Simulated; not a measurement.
# Cd2Te: a trial structure relaxed

Where does Cd2Te go from the start given, AlB2 type (P6/mmm, No. 191)?

Method: DFT PBE, scalar-relativistic, plane waves, PAW.

### Step 1. Starting point

The structure is hexagonal, space group P6/mmm (No. 191). Conventional cell: a = 4.324 Å, b = 4.324 Å, c = 4.669 Å, α = 90.00°, β = 90.00°, γ = 120.00°. Cd (site symmetry -6m2) is surrounded by 3 Cd at 2.50 Å and 6 Te at 3.42 Å. Around Te (site symmetry 6/mmm) lie 12 Cd at 3.42 Å.

Coordinates:

```cif
data_structure
_symmetry_space_group_name_H-M 'P 1'
_symmetry_Int_Tables_number 1
_cell_length_a 4.3238
_cell_length_b 4.3238
_cell_length_c 4.6686
_cell_angle_alpha 90.000
_cell_angle_beta 90.000
_cell_angle_gamma 120.000
_cell_volume 75.59
loop_
_atom_site_label
_atom_site_type_symbol
_atom_site_fract_x
_atom_site_fract_y
_atom_site_fract_z
_atom_site_occupancy
Cd1 Cd 0.33333 0.66667 0.50000 1
Cd2 Cd 0.66667 0.33333 0.50000 1
Te1 Te 0.00000 0.00000 0.00000 1
```

### Step 2. Probe: one point at the start

input.yaml

```yaml
crystal:
  lattice:
    - [4.323810413, 0.0, 0.0]
    - [-2.1619052065, 3.7445296588, 0.0]
    - [0.0, 0.0, 4.6685660605]
  atoms:
    - { symbol: Cd, position: [0.3333333333, 0.6666666667, 0.5] }
    - { symbol: Cd, position: [0.6666666667, 0.3333333333, 0.5] }
    - { symbol: Te, position: [0.0, 0.0, 0.0] }
basis:
  ecutwfc: 420
kpoints:
  mp_grid: { grid: [6, 6, 4] }
hamiltonian:
  xc: pbe
scf:
  occupations: { method: gaussian, width: 0.1 }
  lower_state_search: "off"
output:
  forces: true
  stress: true
  eigenvalues: true
```

The run is started by

```bash
$ dft run input.yaml --threads 1 --pin off --max-ram 2560MiB --backend cpu --events-out ev --progress --plain --runs-dir out
```

What it wrote (excerpt; [...] marks lines left out):

```text
[...]
SCF converged after 7 iterations
Free energy (F): -23487.710428 eV
[...]
E sigma→0 (E₀):  -23487.706379 eV
Entropy (-TS):   -0.008097 eV (-2.699 meV/atom)
Fermi energy:    12.236209 eV
[...]
--- Forces (eV/Å), atoms counted from 1 ---
  atom   1  Cd     0.00000000     0.00000000    -0.00000000
  atom   2  Cd     0.00000000    -0.00000000     0.00000000
  atom   3  Te    -0.00000000    -0.00000000     0.00000000
[...]
--- Stress (GPa, compression-positive) ---
       17.853593       0.000000       0.000000
        0.000000      17.853593       0.000000
        0.000000       0.000000      -3.242793
  P = ⅓ Tr σ = 10.8215 GPa (108.215 kbar)
--- Band table (eV; the first three rows and the last of 21) ---
[...]
```

It took 2.6 s on 1 thread of Intel Xeon Platinum 8375C at 2.90GHz (Ice Lake), shared host; peak memory 0.4 GiB.

The probe gives pressure 10.8 GPa, largest force 0.00 eV/Å, gap on this mesh none (metal). Stress or forces are large, so a loose relaxation on a coarse mesh comes first.

### Step 3. Rough relaxation on the coarse mesh

input.yaml, as its differences from that of step 2:

```diff
@@ -22 +22,6 @@
   eigenvalues: true
+relax:
+  adjacent_minimum: "off"
+  f_tol: 0.04
+  max_steps: 70
+  cell: { stress_tol: 0.4 }
```

The run is started by

```bash
$ dft run input.yaml --threads 1 --pin off --max-ram 2560MiB --backend cpu --events-out ev --progress --plain --runs-dir out
```

What it wrote:

```text
Warning: RAYON_NUM_THREADS=1 ignored (pool sized by the plan → 1); use --threads N
Engine: dft, x86_64-unknown-linux-gnu
Pseudopotentials: kind: paw
Pseudopotential: Cd, paw, valence charge 20, recommended cutoff 420 eV (normal), Cd.paw
Pseudopotential: Te, paw, valence charge 16, recommended cutoff 420 eV (normal), Te.paw
Functional definition: PBE
  parameter kappa = 0.804
  parameter beta = 0.06672455060314922
  exchange = pbe_x(kappa = kappa, mu = beta*pi^2/3)
  correlation = pbe_c(beta = beta)
Crystal: 3 atoms, lattice volume = 75.587 Å³
Basis set: ecut = 420 eV, 1485 PW (Γ), exchange–correlation on 60×60×64 points (8 copies of the dense FFT grid, shifted against one another)
Bands: 34, of which v1, the nominal top of the filled ones, is band 28 counted from 1 (27 counted from 0)
Symmetry: 24 space group operations
Space group: P6/mmm (ITA 191), of the structure as read, at distance tolerance 4.2e-5 Å
k-points: 21 of 144
Non-local potential: Cd, projectors of the file, l = 0: 3, l = 1: 2, l = 2: 2, l = 3: 1
Non-local potential: Te, projectors of the file, l = 0: 2, l = 1: 2, l = 2: 2, l = 3: 2
PAW form: soft (Blöchl's): semilocal exchange-correlation on the pseudo side does not see the compensation charge
PAW one-centre angular grid: Cd, 590 points (default); XC on 64 Gauss nodes
PAW one-centre angular grid: Te, 590 points (default); XC on 64 Gauss nodes
Initial density: superposition of atomic densities (neutral atoms: chi_scale 0, normalization atom), corrected by the library's trained network
Initial wavefunctions: pseudopotential atomic-orbital guess
Functional: x = pbe(κ = 0.804, μ = 0.2195149727645171), c = pbe(β = 0.06672455060314922)
SCF iter   1: F=—  HF=-23487.709417 eV  |F-HF|=—  |Δ(HF+E_count)|=         —  Δρ=1.84e-3  dr2=2.42e-3  ethr=1.77e-3  ⟨swp⟩=6.3  Hψ=2824  notcnv=0  defer=2
preconditioner: auto → Kerker (q_TF=auto, 2.595 Å⁻¹)  [metal: Δε(μ)=0.079 eV  Ē_g=12.210 eV  σ=0.100 eV  W_gap=0.39  n_scr=20 (ndim 8)  ℏωp=23.4 eV  f_vac=0.008  D(μ)=1.62/eV (n_scr^D=8)]
SCF iter   2: F=—  HF=-23487.710238 eV  |F-HF|=—  |Δ(HF+E_count)|=   8.21e-4  Δρ=1.19e-3  dr2=1.13e-3  ethr=4.33e-6  ⟨swp⟩=2.2  Hψ=1187  notcnv=0  defer=2
SCF iter   3: F=—  HF=-23487.710407 eV  |F-HF|=—  |Δ(HF+E_count)|=   1.69e-4  Δρ=2.71e-4  dr2=7.29e-5  ethr=2.02e-6  ⟨swp⟩=2.0  Hψ=1001  notcnv=0  defer=2
SCF iter   4: F=—  HF=-23487.710423 eV  |F-HF|=—  |Δ(HF+E_count)|=   1.61e-5  Δρ=1.40e-4  dr2=2.22e-5  ethr=1.30e-7  ⟨swp⟩=2.0  Hψ=716  notcnv=0  defer=2
SCF iter   5: F=—  HF=-23487.710428 eV  |F-HF|=—  |Δ(HF+E_count)|=   4.73e-6  Δρ=3.60e-5  dr2=1.29e-6  ethr=3.97e-8  ⟨swp⟩=2.0  Hψ=884  notcnv=0  defer=2
SCF iter   6: F=—  HF=-23487.710428 eV  |F-HF|=—  |Δ(HF+E_count)|=   7.78e-8  Δρ=1.33e-5  dr2=1.17e-7  ethr=2.30e-9  ⟨swp⟩=2.0  Hψ=1105  notcnv=0  defer=2
SCF iter   7: F=-23487.710428 eV  HF=-23487.710428 eV  |F-HF|=5.62e-9  |Δ(HF+E_count)|=   8.57e-9  Δρ=3.19e-6  dr2=6.29e-9  ethr=1.79e-10  ⟨swp⟩=8.8  Hψ=2974  notcnv=0
SCF 1 converged in 7 iterations: F = -23487.710428 eV  dr2 = 6.29e-9
relax step   1: F+E_penalty+E_count = -23487.71042796 eV  Δ(F+E_penalty+E_count) = +0.000e0 eV  max|allowed force component| = 8.018e-17 eV/Å  Δτ_max = 0.0000 Å  P = +10.821 GPa  Ω = 75.587 Å³  (7 SCF iters, dr2 threshold 1.00e-7 eV, accepted)
Crystal: 3 atoms, lattice volume = 81.529 Å³
Basis set: ecut = 420 eV, 1617 PW (Γ), exchange–correlation on 60×60×64 points (8 copies of the dense FFT grid, shifted against one another)
Initial density: handed on by an earlier stage of this run
Initial wavefunctions: those handed on with the density
iter 1 solved again at ethr=1.18e-5 eV; its pass at ethr=3.10e-3 eV (dr2=6.58e-3 eV) is discarded
SCF iter   1: F=—  HF=-23488.297946 eV  |F-HF|=—  |Δ(HF+E_count)|=         —  Δρ=2.56e-3  dr2=7.11e-3  ethr=1.18e-5  ⟨swp⟩=2.0  Hψ=4235  notcnv=0
preconditioner: auto → LDOS  [metal: Δε(μ)=0.095 eV  Ē_g=11.792 eV  σ=0.100 eV  W_gap=0.45  n_scr=20 (ndim 8)  ℏωp=22.5 eV  f_vac=0.015  D(μ)=1.69/eV (n_scr^D=8)  β→1.0]
SCF iter   2: F=—  HF=-23488.296820 eV  |F-HF|=—  |Δ(HF+E_count)|=   1.13e-3  Δρ=2.54e-3  dr2=3.80e-3  ethr=1.18e-5  ⟨swp⟩=2.1  Hψ=1276  notcnv=0
SCF iter   3: F=—  HF=-23488.295679 eV  |F-HF|=—  |Δ(HF+E_count)|=   1.14e-3  Δρ=6.92e-4  dr2=3.53e-4  ethr=6.79e-6  ⟨swp⟩=2.0  Hψ=1259  notcnv=0
SCF iter   4: F=—  HF=-23488.295573 eV  |F-HF|=—  |Δ(HF+E_count)|=   1.06e-4  Δρ=1.30e-4  dr2=3.30e-5  ethr=6.30e-7  ⟨swp⟩=2.2  Hψ=1051  notcnv=0
SCF iter   5: F=—  HF=-23488.295568 eV  |F-HF|=—  |Δ(HF+E_count)|=   5.44e-6  Δρ=2.58e-5  dr2=4.12e-7  ethr=5.90e-8  ⟨swp⟩=2.3  Hψ=1058  notcnv=0
SCF iter   6: F=-23488.295568 eV  HF=-23488.295568 eV  |F-HF|=1.46e-8  |Δ(HF+E_count)|=   8.20e-8  Δρ=5.62e-6  dr2=1.84e-8  ethr=5.36e-10  ⟨swp⟩=6.7  Hψ=3092  notcnv=0
SCF 2 converged in 6 iterations: F = -23488.295568 eV  dr2 = 1.84e-8
relax step   2: F+E_penalty+E_count = -23488.29556786 eV  Δ(F+E_penalty+E_count) = -5.851e-1 eV  max|allowed force component| = 1.234e-17 eV/Å  Δτ_max = 0.0000 Å  P = +3.720 GPa  Ω = 81.529 Å³  energy of the carried Pulay correction = -1.881e-3 eV  (6 SCF iters, dr2 threshold 3.00e-7 eV, accepted)
Crystal: 3 atoms, lattice volume = 82.730 Å³
iter 1 solved again at ethr=3.66e-6 eV; its pass at ethr=3.10e-3 eV (dr2=2.05e-3 eV) is discarded
SCF iter   1: F=—  HF=-23488.491161 eV  |F-HF|=—  |Δ(HF+E_count)|=         —  Δρ=1.75e-3  dr2=2.29e-3  ethr=3.66e-6  ⟨swp⟩=2.1  Hψ=4265  notcnv=0
preconditioner: auto → LDOS  [metal: Δε(μ)=0.073 eV  Ē_g=11.599 eV  σ=0.100 eV  W_gap=0.39  n_scr=20 (ndim 8)  ℏωp=22.4 eV  f_vac=0.010  D(μ)=1.73/eV (n_scr^D=8)  β→1.0]
SCF iter   2: F=—  HF=-23488.491211 eV  |F-HF|=—  |Δ(HF+E_count)|=   5.06e-5  Δρ=1.67e-3  dr2=1.62e-3  ethr=3.66e-6  ⟨swp⟩=2.0  Hψ=1304  notcnv=0
SCF iter   3: F=—  HF=-23488.490694 eV  |F-HF|=—  |Δ(HF+E_count)|=   5.17e-4  Δρ=3.29e-4  dr2=7.46e-5  ethr=2.89e-6  ⟨swp⟩=2.0  Hψ=1235  notcnv=0
SCF iter   4: F=—  HF=-23488.490743 eV  |F-HF|=—  |Δ(HF+E_count)|=   4.89e-5  Δρ=5.67e-5  dr2=2.46e-6  ethr=1.33e-7  ⟨swp⟩=2.0  Hψ=1000  notcnv=0
SCF iter   5: F=-23488.490745 eV  HF=-23488.490745 eV  |F-HF|=1.60e-8  |Δ(HF+E_count)|=   2.11e-6  Δρ=1.04e-5  dr2=1.47e-7  ethr=5.36e-10  ⟨swp⟩=7.2  Hψ=3523  notcnv=0
SCF 3 converged in 5 iterations: F = -23488.490745 eV  dr2 = 1.47e-7
relax step   3: F+E_penalty+E_count = -23488.49074500 eV  Δ(F+E_penalty+E_count) = -1.952e-1 eV  max|allowed force component| = 1.542e-16 eV/Å  Δτ_max = 0.0000 Å  P = +1.529 GPa  Ω = 82.730 Å³  energy of the carried Pulay correction = -2.307e-3 eV  (5 SCF iters, dr2 threshold 3.00e-7 eV, accepted)
Crystal: 3 atoms, lattice volume = 86.355 Å³
Basis set: ecut = 420 eV, 1671 PW (Γ), exchange–correlation on 60×60×64 points (8 copies of the dense FFT grid, shifted against one another)
iter 1 solved again at ethr=3.00e-6 eV; its pass at ethr=3.10e-3 eV (dr2=1.68e-3 eV) is discarded
SCF iter   1: F=—  HF=-23488.510046 eV  |F-HF|=—  |Δ(HF+E_count)|=         —  Δρ=1.33e-3  dr2=2.31e-3  ethr=3.00e-6  ⟨swp⟩=2.0  Hψ=4022  notcnv=0
preconditioner: auto → LDOS  [insulator: Δε(μ)=0.102 eV  Ē_g=11.356 eV  σ=0.100 eV  W_gap=0.53  n_scr=20 (ndim 8)  ℏωp=21.9 eV  f_vac=0.014  D(μ)=1.62/eV (n_scr^D=8)  ε∞_Penn≈4.7  β→1.0]
SCF iter   2: F=—  HF=-23488.509649 eV  |F-HF|=—  |Δ(HF+E_count)|=   3.96e-4  Δρ=1.19e-3  dr2=9.19e-4  ethr=3.00e-6  ⟨swp⟩=2.0  Hψ=1256  notcnv=0
SCF iter   3: F=—  HF=-23488.509395 eV  |F-HF|=—  |Δ(HF+E_count)|=   2.54e-4  Δρ=4.66e-4  dr2=1.57e-4  ethr=1.64e-6  ⟨swp⟩=2.0  Hψ=1245  notcnv=0
SCF iter   4: F=—  HF=-23488.509408 eV  |F-HF|=—  |Δ(HF+E_count)|=   1.29e-5  Δρ=1.02e-4  dr2=1.83e-5  ethr=2.80e-7  ⟨swp⟩=2.0  Hψ=925  notcnv=0
SCF iter   5: F=—  HF=-23488.509403 eV  |F-HF|=—  |Δ(HF+E_count)|=   4.61e-6  Δρ=1.83e-5  dr2=3.06e-7  ethr=3.28e-8  ⟨swp⟩=2.0  Hψ=1031  notcnv=0
SCF iter   6: F=-23488.509403 eV  HF=-23488.509403 eV  |F-HF|=6.11e-10  |Δ(HF+E_count)|=   8.64e-9  Δρ=3.62e-6  dr2=1.14e-8  ethr=5.36e-10  ⟨swp⟩=5.7  Hψ=3041  notcnv=0
SCF 4 converged in 6 iterations: F = -23488.509403 eV  dr2 = 1.14e-8
relax step   4: F+E_penalty+E_count = -23488.50940313 eV  Δ(F+E_penalty+E_count) = -1.866e-2 eV  max|allowed force component| = 1.758e-16 eV/Å  Δτ_max = 0.0000 Å  P = -0.756 GPa  Ω = 86.355 Å³  energy of the carried Pulay correction = -3.333e-3 eV  (6 SCF iters, dr2 threshold 3.00e-7 eV, accepted)
Crystal: 3 atoms, lattice volume = 84.917 Å³
Basis set: ecut = 420 eV, 1653 PW (Γ), exchange–correlation on 60×60×64 points (8 copies of the dense FFT grid, shifted against one another)
iter 1 solved again at ethr=5.19e-7 eV; its pass at ethr=3.10e-3 eV (dr2=2.91e-4 eV) is discarded
SCF iter   1: F=—  HF=-23488.513828 eV  |F-HF|=—  |Δ(HF+E_count)|=         —  Δρ=4.18e-4  dr2=3.07e-4  ethr=5.19e-7  ⟨swp⟩=2.9  Hψ=3863  notcnv=0
preconditioner: auto → LDOS  [insulator: Δε(μ)=0.109 eV  Ē_g=11.422 eV  σ=0.100 eV  W_gap=0.56  n_scr=20 (ndim 8)  ℏωp=22.1 eV  f_vac=0.011  D(μ)=1.55/eV (n_scr^D=8)  ε∞_Penn≈4.7  β→1.0]
SCF iter   2: F=—  HF=-23488.513757 eV  |F-HF|=—  |Δ(HF+E_count)|=   7.08e-5  Δρ=3.05e-4  dr2=6.32e-5  ethr=5.19e-7  ⟨swp⟩=2.0  Hψ=1030  notcnv=0
SCF iter   3: F=—  HF=-23488.513801 eV  |F-HF|=—  |Δ(HF+E_count)|=   4.39e-5  Δρ=1.70e-4  dr2=1.96e-5  ethr=1.13e-7  ⟨swp⟩=2.0  Hψ=1301  notcnv=0
SCF iter   4: F=—  HF=-23488.513795 eV  |F-HF|=—  |Δ(HF+E_count)|=   6.04e-6  Δρ=4.39e-5  dr2=3.44e-6  ethr=3.51e-8  ⟨swp⟩=2.0  Hψ=925  notcnv=0
SCF iter   5: F=-23488.513794 eV  HF=-23488.513794 eV  |F-HF|=1.04e-7  |Δ(HF+E_count)|=   9.56e-7  Δρ=1.04e-5  dr2=1.56e-7  ethr=5.36e-10  ⟨swp⟩=3.8  Hψ=3227  notcnv=0
SCF 5 converged in 5 iterations: F = -23488.513794 eV  dr2 = 1.56e-7
relax step   5: F+E_penalty+E_count = -23488.51379383 eV  Δ(F+E_penalty+E_count) = -4.391e-3 eV  max|allowed force component| = 3.701e-17 eV/Å  Δτ_max = 0.0000 Å  P = -0.019 GPa  Ω = 84.917 Å³  energy of the carried Pulay correction = -2.942e-3 eV  (5 SCF iters, dr2 threshold 3.00e-7 eV, accepted)
Basis set: ecut = 420 eV, 1653 PW (Γ), exchange–correlation on 64×64×60 points (8 copies of the dense FFT grid, shifted against one another)
Initial wavefunctions: pseudopotential atomic-orbital guess (no wavefunctions were taken with the density)
iter 1 solved again at ethr=5.90e-8 eV; its pass at ethr=3.10e-3 eV (dr2=3.30e-5 eV) is discarded
SCF iter   1: F=—  HF=-23488.517402 eV  |F-HF|=—  |Δ(HF+E_count)|=         —  Δρ=3.38e-4  dr2=6.03e-6  ethr=5.90e-8  ⟨swp⟩=3.7  Hψ=4655  notcnv=0
preconditioner: auto → LDOS  [insulator: Δε(μ)=0.106 eV  Ē_g=11.423 eV  σ=0.100 eV  W_gap=0.55  n_scr=20 (ndim 8)  ℏωp=22.1 eV  f_vac=0.011  D(μ)=1.56/eV (n_scr^D=8)  ε∞_Penn≈4.7  β→1.0]
SCF iter   2: F=—  HF=-23488.518275 eV  |F-HF|=—  |Δ(HF+E_count)|=   8.73e-4  Δρ=6.83e-5  dr2=2.81e-6  ethr=1.08e-8  ⟨swp⟩=2.0  Hψ=1262  notcnv=0
SCF iter   3: F=—  HF=-23488.518274 eV  |F-HF|=—  |Δ(HF+E_count)|=   1.46e-6  Δρ=4.45e-5  dr2=1.11e-6  ethr=5.02e-9  ⟨swp⟩=2.1  Hψ=1289  notcnv=0
SCF iter   4: F=—  HF=-23488.518274 eV  |F-HF|=—  |Δ(HF+E_count)|=   1.25e-7  Δρ=1.81e-5  dr2=1.91e-7  ethr=1.98e-9  ⟨swp⟩=2.0  Hψ=924  notcnv=0
SCF iter   5: F=—  HF=-23488.518273 eV  |F-HF|=—  |Δ(HF+E_count)|=   2.16e-8  Δρ=4.39e-6  dr2=1.13e-8  ethr=3.42e-10  ⟨swp⟩=2.0  Hψ=924  notcnv=0
SCF iter   6: F=-23488.518273 eV  HF=-23488.518273 eV  |F-HF|=1.02e-10  |Δ(HF+E_count)|=   2.13e-9  Δρ=5.14e-7  dr2=1.40e-10  ethr=3.43e-12  ⟨swp⟩=4.2  Hψ=3044  notcnv=0
SCF 6 converged in 6 iterations: F = -23488.518273 eV  dr2 = 1.40e-10
relax step   6: F+E_penalty+E_count = -23488.51827349 eV  Δ(F+E_penalty+E_count) = -4.480e-3 eV  max|allowed force component| = 3.392e-17 eV/Å  Δτ_max = 0.0000 Å  P = +0.086 GPa  Ω = 84.917 Å³  stress off target by 1.55e-1 GPa  SCF on the basis re-selected at this cell (its energy is not comparable with the rows above)  (6 SCF iters)
basis re-selected at this cell: Δ(F+E_penalty+E_count) = -4.480e-3 eV, ΔP = +0.105 GPa vs the last step (what re-selecting the basis moved, of the pressure what is left beyond the Pulay correction that the steps carried, after the strain that the cell walked since its last selection, with what the two solves' SCF thresholds leave and, on support functions, any second-order correction that the steps lacked; it is no measure of the basis error at this ecutwfc). The dense FFT grid was sized anew with the basis: this SCF ran on 32×32×30 points, the steps before it on 30×30×32, so part of this shift can come from that change (see relax.cell in the input reference). This SCF's stress stands 1.55e-1 GPa from its target on what of the cell is left free (relax.cell.stress_tol is 4.00e-1 GPa) and its largest allowed force component is 3.39e-17 eV/Å (relax.f_tol is 4.00e-2 eV/Å): within both
SCF converged after 6 iterations
Free energy (F): -23488.518273 eV
Harris-Foulkes:  -23488.518273 eV  (|F-HF|=1.02e-10)
Internal energy: -23488.510469 eV  (E = F + TS)
E sigma→0 (E₀):  -23488.514371 eV
Entropy (-TS):   -0.007804 eV (-2.601 meV/atom)
Fermi energy:    10.268615 eV
--- Per-component energies (eV) ---
  E_band       = -1181.066047
  E_kinetic    = 1189.063125
  E_local      = -8216.761344  (includes V_loc(G=0)·N_el)
  E_nonlocal   = -245.835727
  E_hartree    = 4048.575154
  E_xc         = -477.090727
  E_vxc        = -546.444511  (∫ρ·V_xc dr)
  E_paw        = -12827.270239  (= ΣΔE_a)
  E_vpaw       = -1458.236473  (= ΣTr[D̂ρ^β])
  E_aug_tail   = -0.000140  (compensation charges beyond the density's cutoff)
  E_ewald      = -6959.190572
  E_smearing   = -0.007804  (= −TS)
  E_closure    = -0.000000  (closes the sum)
  Σ components = -23488.518273   (vs F -23488.518273, Δ=0.00e0)
--- Forces (eV/Å), atoms counted from 1 ---
  atom   1  Cd     0.00000000    -0.00000000    -0.00000000
  atom   2  Cd     0.00000000     0.00000000     0.00000000
  atom   3  Te     0.00000000     0.00000000     0.00000000
  max |Σ_I F_I| component: 1.85e-17 eV/Å
--- Stress (GPa, compression-positive) ---
        0.154986       0.000000      -0.000000
        0.000000       0.154986       0.000000
        0.000000       0.000000      -0.051902
  P = ⅓ Tr σ = 0.0860 GPa (0.860 kbar)
--- Band table (eV; the first three rows and the last of 21) ---
  k-point 0: bands = ["-92.4064", "-92.3961", "-53.5041", "-53.5041", "-53.4396", "-53.4396", "-53.4337", "-53.4221", "-26.4526", "-26.4408", "-26.4408", "-26.4184", "-26.4184", "-0.9915", "1.2107", "1.3995", "1.3995", "1.4965", "1.4965", "1.7019", "1.7019", "2.0495", "2.0495", "2.0905", "6.3161", "8.5873", "8.9995", "8.9995", "12.4506", "12.4506", "13.5538", "14.5526", "15.9129", "18.8043"]
  k-point 1: bands = ["-92.4064", "-92.3961", "-53.5041", "-53.5041", "-53.4396", "-53.4396", "-53.4338", "-53.4221", "-26.4519", "-26.4410", "-26.4410", "-26.4184", "-26.4184", "-0.7387", "1.2045", "1.4013", "1.4013", "1.4745", "1.4745", "1.7189", "1.7189", "2.0277", "2.0277", "2.1327", "5.1439", "9.2012", "9.2012", "9.4604", "12.9047", "12.9047", "13.5873", "13.9821", "16.4201", "16.4201"]
  k-point 2: bands = ["-92.4064", "-92.3961", "-53.5041", "-53.5041", "-53.4396", "-53.4396", "-53.4338", "-53.4222", "-26.4512", "-26.4411", "-26.4411", "-26.4184", "-26.4184", "-0.4189", "1.1668", "1.4041", "1.4041", "1.4517", "1.4517", "1.7381", "1.7381", "2.0039", "2.0039", "2.1754", "4.2550", "9.4353", "9.4353", "11.0211", "11.2981", "13.5761", "13.5761", "15.0583", "15.2871", "15.2871"]
  k-point 20: bands = ["-92.4012", "-92.4012", "-53.5099", "-53.4719", "-53.4719", "-53.4338", "-53.4280", "-53.4280", "-26.4510", "-26.4412", "-26.4412", "-26.4182", "-26.4182", "-0.3548", "0.8055", "1.2579", "1.2579", "1.6657", "1.6657", "1.7197", "2.0885", "2.0885", "2.1465", "2.5187", "6.6792", "7.5809", "7.5809", "7.7776", "7.7776", "14.7348", "14.7467", "14.7467", "17.9277", "17.9277"]
--- Relaxed structure (5 steps of the walk, 5 accepted, 1 SCFs on fresh bases) ---
  F+E_penalty+E_count = -23488.51827349 eV   max|allowed force component| = 3.392e-17 eV/Å   (the final SCF, on the basis selected at the relaxed cell)
  cell:  # Å, volume = 84.9165 Å³
    - [4.773789104339616, -1.050404840821274e-33, 0.0]
    - [-2.386894552169808, 4.13422263666747, 1.779943916739665e-18]
    - [0.0, 2.2191801151178343e-18, 4.30264025439394]
  atoms:
    - { symbol: Cd, position: [0.3333333333333333, 0.6666666666666666, 0.49999999999999994] }
    - { symbol: Cd, position: [0.6666666666666666, 0.3333333333333333, 0.49999999999999994] }
    - { symbol: Te, position: [-3.9934856305988685e-35, 1.057237185313593e-34, 0.0] }
```

Wall time 17 s (1 thread of Intel Xeon Platinum 8375C at 2.90GHz (Ice Lake), shared host); peak memory 0.43 GiB.

Relaxation path:

```
step  E - E(step 1) (eV/cell)  largest force component (eV/Å)  pressure (GPa)  volume (Å³)
   1                   0.0000                          0.0000           10.82        75.59
   2                  -0.5851                          0.0000            3.72        81.53
   3                  -0.7803                          0.0000            1.53        82.73
   4                  -0.7990                          0.0000           -0.76        86.35
   5                  -0.8034                          0.0000           -0.02        84.92
   6                  -0.8078                          0.0000            0.09        84.92
```

Step 1 is the start. Step 6 repeats the geometry before it on a plane-wave basis chosen anew for that cell, so its energy need not be comparable with the rows above.

|  | before | after | change |
| --- | --- | --- | --- |
| a (Å) | 4.324 | 4.774 | +10.4 % |
| b (Å) | 4.324 | 4.774 | +10.4 % |
| c (Å) | 4.669 | 4.303 | -7.8 % |
| volume (Å³/atom) | 25.20 | 28.31 | +12.3 % |
| shortest distance (Å) | 2.496 | 2.756 | +10.4 % |
| space group (0.01 Å) | P6/mmm | P6/mmm | same |


The run keeps the 24 symmetry operations of the start, so it could not have lowered the symmetry.

(Part 1 of 2 ends here.)
